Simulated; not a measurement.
# Hf3TiO8: the cell at several levels of theory, part 2 of 3

The system is Hf3TiO8, tetragonal host, a generated structure that needn't be the ground state.

Plane waves.

### 3 Relaxation with r2SCAN

The cell of step 2 is the starting point.

Contents of input.yaml:

```yaml
crystal:
  lattice:
    - [3.5410565905, 0.0, 0.0]
    - [0.0, 7.1523222618, 0.0]
    - [0.0, 0.0, 5.2947427594]
  atoms:
    - { symbol: Hf, position: [0.5, 0.0, 0.5105713244] }
    - { symbol: Hf, position: [0.0, 0.7525426638, 0.0028856925] }
    - { symbol: O, position: [0.5, 0.7399355186, 0.322672175] }
    - { symbol: O, position: [0.0, 0.0, 0.2085849651] }
    - { symbol: O, position: [0.0, 0.0, 0.7049857358] }
    - { symbol: O, position: [0.5, 0.7525866943, 0.813316066] }
    - { symbol: Ti, position: [0.5, 0.5, 0.4867728181] }
    - { symbol: Hf, position: [0.0, 0.2474573362, 0.0028856925] }
    - { symbol: O, position: [0.5, 0.2600644814, 0.322672175] }
    - { symbol: O, position: [0.0, 0.5, 0.1643448158] }
    - { symbol: O, position: [0.0, 0.5, 0.6469924738] }
    - { symbol: O, position: [0.5, 0.2474133057, 0.813316066] }
kpoints:
  mp_grid: { grid: [6, 4, 4] }
hamiltonian:
  xc: r2scan
scf:
  occupations: { method: fermi_dirac, width: 0.02 }
relax:
  f_tol: 0.005
  cell: {}
```

Log:

```text
Engine: dft, x86_64-unknown-linux-gnu
Pseudopotentials: kind: paw
Pseudopotential: Hf, paw, valence charge 26, recommended cutoff 500 eV (meta_gga), Hf.paw
Pseudopotential: O, paw, valence charge 6, recommended cutoff 500 eV (meta_gga), O.paw
Pseudopotential: Ti, paw, valence charge 12, recommended cutoff 500 eV (meta_gga), Ti.paw
Functional definition: r2SCAN
  parameter k0 = 0.174
  parameter k1 = 0.065
  parameter a1 = 4.9479
  exchange = r2scan_x(k0 = k0, k1 = k1, a1 = a1)
  correlation = r2scan_c
Crystal: 12 atoms, lattice volume = 134.099 Å³
Basis set: ecut = 500 eV, 3441 PW (Γ), exchange–correlation on 108×216×160 points (64 copies of the dense FFT grid, shifted against one another)
Bands: 83, of which v1, the nominal top of the filled ones, is band 69 counted from 1 (68 counted from 0)
Symmetry: 4 space group operations
Space group: Pmm2 (ITA 25), of the structure as read, at distance tolerance 5.1e-5 Å
k-points: 36 of 96 (time reversal used)
Non-local potential: Hf, projectors of the file, l = 0: 3, l = 1: 2, l = 2: 2, l = 3: 3
Non-local potential: O, projectors of the file, l = 0: 2, l = 1: 2, l = 2: 1
Non-local potential: Ti, projectors of the file, l = 0: 3, l = 1: 2, l = 2: 3, l = 3: 1
PAW form: soft (Blöchl's): semilocal exchange-correlation on the pseudo side does not see the compensation charge
PAW frozen core: Hf, regenerated for the run's functional (the file was generated under x = pbe(κ = 0.804, μ = 0.2195149727645171), c = pbe(β = 0.06672455060314922))
PAW frozen core: O, regenerated for the run's functional (the file was generated under x = pbe(κ = 0.804, μ = 0.2195149727645171), c = pbe(β = 0.06672455060314922))
PAW frozen core: Ti, regenerated for the run's functional (the file was generated under x = pbe(κ = 0.804, μ = 0.2195149727645171), c = pbe(β = 0.06672455060314922))
PAW one-centre angular grid: Hf, 974 points (default); XC on 160 Gauss nodes
PAW one-centre angular grid: O, 302 points (default); XC on 160 Gauss nodes
PAW one-centre angular grid: Ti, 590 points (default); XC on 160 Gauss nodes
Initial density: superposition of atomic densities (neutral atoms: chi_scale 0, normalization atom), corrected by the library's trained network
Initial wavefunctions: pseudopotential atomic-orbital guess
Functional: x = r2scan, c = r2scan; τ floored in thin density (d = 2e-4 eV/Å³)
SCF iter   1: F=—  HF=-54274.325969 eV  |F-HF|=—  |Δ(HF+E_count)|=         —  Δρ=1.76e-2  dr2=5.13e-1  dr2_τ=8.13e-1  ethr=1.77e-3  ⟨swp⟩=5.9  Hψ=9510  notcnv=0  defer=96
preconditioner: auto → Resta (q_TF=auto, 2.741 Å⁻¹)  ε∞=5.0  [insulator: Δε(μ)=3.542 eV  Ē_g=18.343 eV  σ=0.020 eV  W_gap=1.00  n_scr=44 (ndim 8)  ℏωp=36.6 eV  f_vac=0.050  D(μ)=0.00/eV (n_scr^D=0)  ε∞_Penn≈5.0]
SCF iter   2: F=—  HF=-54274.472929 eV  |F-HF|=—  |Δ(HF+E_count)|=   1.47e-1  Δρ=8.50e-3  dr2=6.52e-2  dr2_τ=2.26e-2  ethr=3.71e-4  ⟨swp⟩=3.0  Hψ=6144  notcnv=0  defer=346
SCF iter   3: F=—  HF=-54274.468396 eV  |F-HF|=—  |Δ(HF+E_count)|=   4.53e-3  Δρ=3.93e-3  dr2=1.21e-2  dr2_τ=1.67e-3  ethr=4.73e-5  ⟨swp⟩=3.0  Hψ=5260  notcnv=0  defer=238
automatic band count: iteration 3 solves 80 bands in place of 83: the levels show a gap, and the empty bands left out lie too high to hold charge; the band table lists the bands solved (type scf.n_extra_bands for more)
SCF iter   4: F=—  HF=-54274.469466 eV  |F-HF|=—  |Δ(HF+E_count)|=   1.07e-3  Δρ=1.70e-3  dr2=2.53e-3  dr2_τ=4.68e-4  ethr=8.75e-6  ⟨swp⟩=2.0  Hψ=4191  notcnv=0  defer=238
SCF iter   5: F=—  HF=-54274.469607 eV  |F-HF|=—  |Δ(HF+E_count)|=   1.41e-4  Δρ=2.75e-4  dr2=8.45e-5  dr2_τ=1.94e-5  ethr=1.83e-6  ⟨swp⟩=2.0  Hψ=4532  notcnv=0  defer=238
SCF iter   6: F=—  HF=-54274.468817 eV  |F-HF|=—  |Δ(HF+E_count)|=   7.90e-4  Δρ=1.57e-4  dr2=2.26e-5  dr2_τ=2.96e-6  ethr=6.12e-8  ⟨swp⟩=2.0  Hψ=5340  notcnv=0  defer=238
SCF iter   7: F=—  HF=-54274.468828 eV  |F-HF|=—  |Δ(HF+E_count)|=   1.08e-5  Δρ=7.18e-5  dr2=7.57e-6  dr2_τ=7.01e-7  ethr=1.64e-8  ⟨swp⟩=2.0  Hψ=3757  notcnv=0  defer=238
SCF iter   8: F=—  HF=-54274.468826 eV  |F-HF|=—  |Δ(HF+E_count)|=   1.32e-6  Δρ=1.73e-5  dr2=4.88e-7  dr2_τ=5.17e-8  ethr=5.48e-9  ⟨swp⟩=2.0  Hψ=4524  notcnv=0  defer=238
SCF iter   9: F=—  HF=-54274.468826 eV  |F-HF|=—  |Δ(HF+E_count)|=   4.47e-8  Δρ=1.48e-5  dr2=3.27e-7  dr2_τ=2.16e-8  ethr=7.25e-11  ⟨swp⟩=4.5  Hψ=10591  notcnv=0
SCF iter  10: F=-54274.468826 eV  HF=-54274.468826 eV  |F-HF|=1.22e-8  |Δ(HF+E_count)|=   5.22e-8  Δρ=3.52e-6  dr2=1.90e-8  dr2_τ=2.19e-9  ethr=7.25e-11  ⟨swp⟩=3.0  Hψ=10528  notcnv=0
SCF 1 converged in 10 iterations: F = -54274.468826 eV  dr2 = 1.90e-8
relax step   1: F+E_penalty+E_count = -54274.46882618 eV  Δ(F+E_penalty+E_count) = +0.000e0 eV  max|allowed force component| = 1.261e-1 eV/Å  Δτ_max = 0.0000 Å  P = -5.752 GPa  Ω = 134.099 Å³  (10 SCF iters, dr2 threshold 1.00e-7 eV, accepted)
[... from here on, the SCF cycles and remarks between the steps are left out ...]
relax step   2: F+E_penalty+E_count = -54274.53043713 eV  Δ(F+E_penalty+E_count) = -6.161e-2 eV  max|allowed force component| = 2.148e-1 eV/Å  Δτ_max = 0.0234 Å  P = +1.261 GPa  Ω = 129.855 Å³  energy of the carried Pulay correction = +2.369e-3 eV  (8 SCF iters, dr2 threshold 1.20e-6 eV, accepted)
relax step   3: F+E_penalty+E_count = -54274.53465205 eV  Δ(F+E_penalty+E_count) = -4.215e-3 eV  max|allowed force component| = 7.025e-2 eV/Å  Δτ_max = 0.0143 Å  P = +0.138 GPa  Ω = 130.377 Å³  energy of the carried Pulay correction = +2.074e-3 eV  (6 SCF iters, dr2 threshold 1.20e-6 eV, accepted)
relax step   4: F+E_penalty+E_count = -54274.53550911 eV  Δ(F+E_penalty+E_count) = -8.571e-4 eV  max|allowed force component| = 5.320e-2 eV/Å  Δτ_max = 0.0047 Å  P = -0.074 GPa  Ω = 130.396 Å³  energy of the carried Pulay correction = +2.063e-3 eV  (5 SCF iters, dr2 threshold 4.68e-7 eV, accepted)
relax step   5: F+E_penalty+E_count = -54274.53523018 eV  Δ(F+E_penalty+E_count) = +2.789e-4 eV  max|allowed force component| = 1.274e-1 eV/Å  Δτ_max = 0.0261 Å  P = -0.109 GPa  Ω = 130.045 Å³  energy of the carried Pulay correction = +2.262e-3 eV  (7 SCF iters, dr2 threshold 1.77e-7 eV, rejected (line search))
relax step   6: F+E_penalty+E_count = -54274.53646385 eV  Δ(F+E_penalty+E_count) = -9.547e-4 eV  max|allowed force component| = 2.991e-2 eV/Å  Δτ_max = 0.0127 Å  P = -0.003 GPa  Ω = 130.185 Å³  energy of the carried Pulay correction = +2.182e-3 eV  (11 SCF iters, accepted)
relax step   7: F+E_penalty+E_count = -54274.53666943 eV  Δ(F+E_penalty+E_count) = -2.056e-4 eV  max|allowed force component| = 1.985e-2 eV/Å  Δτ_max = 0.0054 Å  P = -0.005 GPa  Ω = 130.137 Å³  energy of the carried Pulay correction = +2.209e-3 eV  (6 SCF iters, dr2 threshold 5.59e-8 eV, accepted)
relax step   8: F+E_penalty+E_count = -54274.53666428 eV  Δ(F+E_penalty+E_count) = +5.141e-6 eV  max|allowed force component| = 2.710e-2 eV/Å  Δτ_max = 0.0030 Å  P = -0.011 GPa  Ω = 130.118 Å³  energy of the carried Pulay correction = +2.221e-3 eV  (6 SCF iters, dr2 threshold 2.46e-8 eV, rejected (line search))
relax step   9: F+E_penalty+E_count = -54274.53670904 eV  Δ(F+E_penalty+E_count) = -3.961e-5 eV  max|allowed force component| = 1.133e-3 eV/Å  Δτ_max = 0.0013 Å  P = -0.001 GPa  Ω = 130.128 Å³  energy of the carried Pulay correction = +2.215e-3 eV  (8 SCF iters, accepted)
relax step  10: F+E_penalty+E_count = -54274.53427848 eV  Δ(F+E_penalty+E_count) = +2.431e-3 eV  max|allowed force component| = 1.240e-3 eV/Å  Δτ_max = 0.0000 Å  P = +0.016 GPa  Ω = 130.128 Å³  stress off target by 2.19e-2 GPa  SCF on the basis re-selected at this cell (its energy is not comparable with the rows above)  (6 SCF iters)
basis re-selected at this cell: Δ(F+E_penalty+E_count) = +2.431e-3 eV, ΔP = +0.018 GPa vs the last step (what re-selecting the basis moved, of the pressure what is left beyond the Pulay correction that the steps carried, after the strain that the cell walked since its last selection, with what the two solves' SCF thresholds leave and, on support functions, any second-order correction that the steps lacked; it is no measure of the basis error at this ecutwfc). This SCF's stress stands 2.19e-2 GPa from its target on what of the cell is left free (relax.cell.stress_tol is 5.00e-2 GPa) and its largest allowed force component is 1.24e-3 eV/Å (relax.f_tol is 5.00e-3 eV/Å): within both
SCF converged after 6 iterations
Free energy (F): -54274.534278 eV
Harris-Foulkes:  -54274.534278 eV  (|F-HF|=9.46e-11)
Internal energy: -54274.534278 eV  (E = F + TS)
E sigma→0 (E₀):  -54274.534278 eV
Fermi energy:    14.972106 eV
--- Per-component energies (eV) ---
  E_band       = -220.487749
  E_kinetic    = 2952.239789
  E_local      = -19860.199593  (includes V_loc(G=0)·N_el)
  E_nonlocal   = -3359.549653
  E_hartree    = 9003.348034
  E_xc         = -1535.066343
  E_vxc        = -1863.490683  (∫ρ·V_xc dr)
  E_paw        = -23189.484172  (= ΣΔE_a)
  E_vpaw       = 3797.937636  (= ΣTr[D̂ρ^β])
  E_aug_tail   = 0.008237  (compensation charges beyond the density's cutoff)
  E_vtau       = 105.870151  (kinetic-family band-sum trace: ∫τ·v_τ [+ j·A + Jᵃ·Aᵃ] dr)
  E_ewald      = -18286.286159
  E_core_change = 0.455581  (= ΣΔE_core)
  E_smearing   = -0.000000  (= −TS)
  E_closure    = 0.000000  (closes the sum)
  Σ components = -54274.534278   (vs F -54274.534278, Δ=0.00e0)
--- Forces (eV/Å), atoms counted from 1 ---
  atom   1  Hf     0.00000000     0.00000000     0.00053716
  atom   2  Hf     0.00000000     0.00003047     0.00044400
  atom   3  O      0.00000000    -0.00070396    -0.00070727
  atom   4  O      0.00000000     0.00000000     0.00012286
  atom   5  O      0.00000000     0.00000000    -0.00108102
  atom   6  O     -0.00000000    -0.00112075     0.00013526
  atom   7  Ti     0.00000000     0.00000000     0.00123592
  atom   8  Hf     0.00000000    -0.00003047     0.00044400
  atom   9  O      0.00000000     0.00070396    -0.00070727
  atom  10  O      0.00000000     0.00000000    -0.00040895
  atom  11  O      0.00000000     0.00000000    -0.00020050
  atom  12  O     -0.00000000     0.00112075     0.00013526
  max |Σ_I F_I| component: 5.06e-5 eV/Å
--- Stress (GPa, compression-positive) ---
        0.010448       0.000000       0.000000
        0.000000       0.016778       0.000000
        0.000000       0.000000       0.021891
  P = ⅓ Tr σ = 0.0164 GPa (0.164 kbar)
--- Band table (eV; the first three rows and the last of 36) ---
  k-point 0: bands = ["-48.7071", "-48.4002", "-48.3936", "-45.5317", "-20.7380", "-20.6984", "-20.5780", "-16.9563", "-16.7796", "-16.7601", "-16.6587", "-16.5582", "-16.5380", "-16.3849", "-16.3746", "-16.3652", "-5.8118", "-4.5510", "-4.5236", "-4.0992", "-4.0507", "-3.8312", "-3.8219", "-3.3876", "2.9345", "2.9431", "2.9447", "2.9619", "2.9661", "2.9826", "2.9969", "3.2354", "3.2541", "3.2543", "3.2585", "3.2597", "3.2754", "3.2836", "3.2869", "3.2883", "3.2925", "3.2968", "3.3113", "3.3133", "3.3794", "8.0576", "8.4100", "8.5421", "8.7085", "8.8238", "8.9507", "9.9499", "9.9913", "10.1619", "10.2015", "10.5460", "10.6205", "10.9805", "11.0994", "11.6196", "11.6981", "11.7418", "11.9856", "12.1445", "12.8018", "13.0180", "13.1669", "13.2332", "13.3090", "16.6719", "16.8589", "18.0333", "18.2733", "18.9134", "19.0043", "19.2064", "19.3083", "19.7983", "19.9549", "20.1610", "20.6428", "21.2943", "22.0300"]
[... 3 lines left out ...]
--- Relaxed structure (9 steps of the walk, 7 accepted, 1 SCFs on fresh bases) ---
  F+E_penalty+E_count = -54274.53427848 eV   max|allowed force component| = 1.240e-3 eV/Å   (the final SCF, on the basis selected at the relaxed cell)
  cell:  # Å, volume = 130.1279 Å³
    - [3.5223654370309454, 0.0, 0.0]
    - [0.0, 7.078197638935272, 0.0]
    - [0.0, 0.0, 5.219312964371006]
  atoms:
    - { symbol: Hf, position: [0.5, -5.052914437203818e-21, 0.5089452334314163] }
    - { symbol: Hf, position: [0.0, 0.7510334880004594, 0.0013521733296698259] }
    - { symbol: O, position: [0.5, 0.7398335261137772, 0.31955790509994464] }
    - { symbol: O, position: [0.0, -5.052914437203818e-21, 0.20813376323880212] }
    - { symbol: O, position: [0.0, -5.052914437203818e-21, 0.7056216040535545] }
    - { symbol: O, position: [0.5, 0.7503783012049348, 0.8096761119182422] }
    - { symbol: Ti, position: [0.5, 0.5, 0.48948031451664065] }
    - { symbol: Hf, position: [0.0, 0.2489665119995407, 0.0013521733296698259] }
    - { symbol: O, position: [0.5, 0.26016647388622294, 0.31955790509994464] }
    - { symbol: O, position: [0.0, 0.5, 0.17198830019843173] }
    - { symbol: O, position: [0.0, 0.5, 0.6546584038654414] }
    - { symbol: O, position: [0.5, 0.2496216987950653, 0.8096761119182422] }
```

Wall time 35 s (1 × NVIDIA H100 80GB HBM3 with 2 threads of AMD EPYC 7R13 (Zen 3), shared host); peak host memory 1.4 GiB.

Ionic steps:

```csv
step,energy change (meV/atom),largest force (eV/Å),pressure (GPa),volume (Å³/atom)
1,0.0,0.1261,-5.75,11.175
2,-5.1,0.2148,1.26,10.821
3,-5.5,0.0703,0.14,10.865
4,-5.6,0.0532,-0.07,10.866
5*,-5.5,0.1274,-0.11,10.837
6,-5.6,0.0299,0.00,10.849
7,-5.7,0.0199,0.00,10.845
8*,-5.7,0.0271,-0.01,10.843
9,-5.7,0.0011,0.00,10.844
10,-5.5,0.0012,0.02,10.844
```

A star marks a trial step that the optimiser took back.

Step 10 solves the same cell on a plane-wave basis chosen anew, so the energy can jump there without a move.

The table lists every geometry solved, with passes on a fresh basis, whose energies don't compare exactly with the rows above.

|  | before | after | change |
| --- | --- | --- | --- |
| a (Å) | 3.541 | 3.522 | -0.53 % |
| b (Å) | 7.152 | 7.078 | -1.04 % |
| c (Å) | 5.295 | 5.219 | -1.42 % |
| volume (Å³/atom) | 11.175 | 10.844 | -2.96 % |
| shortest distance (Å) | 1.924 | 1.915 | -0.43 % |
| space group | Pmm2 | Pmm2 | same |

(Part 2 of 3 ends here.)
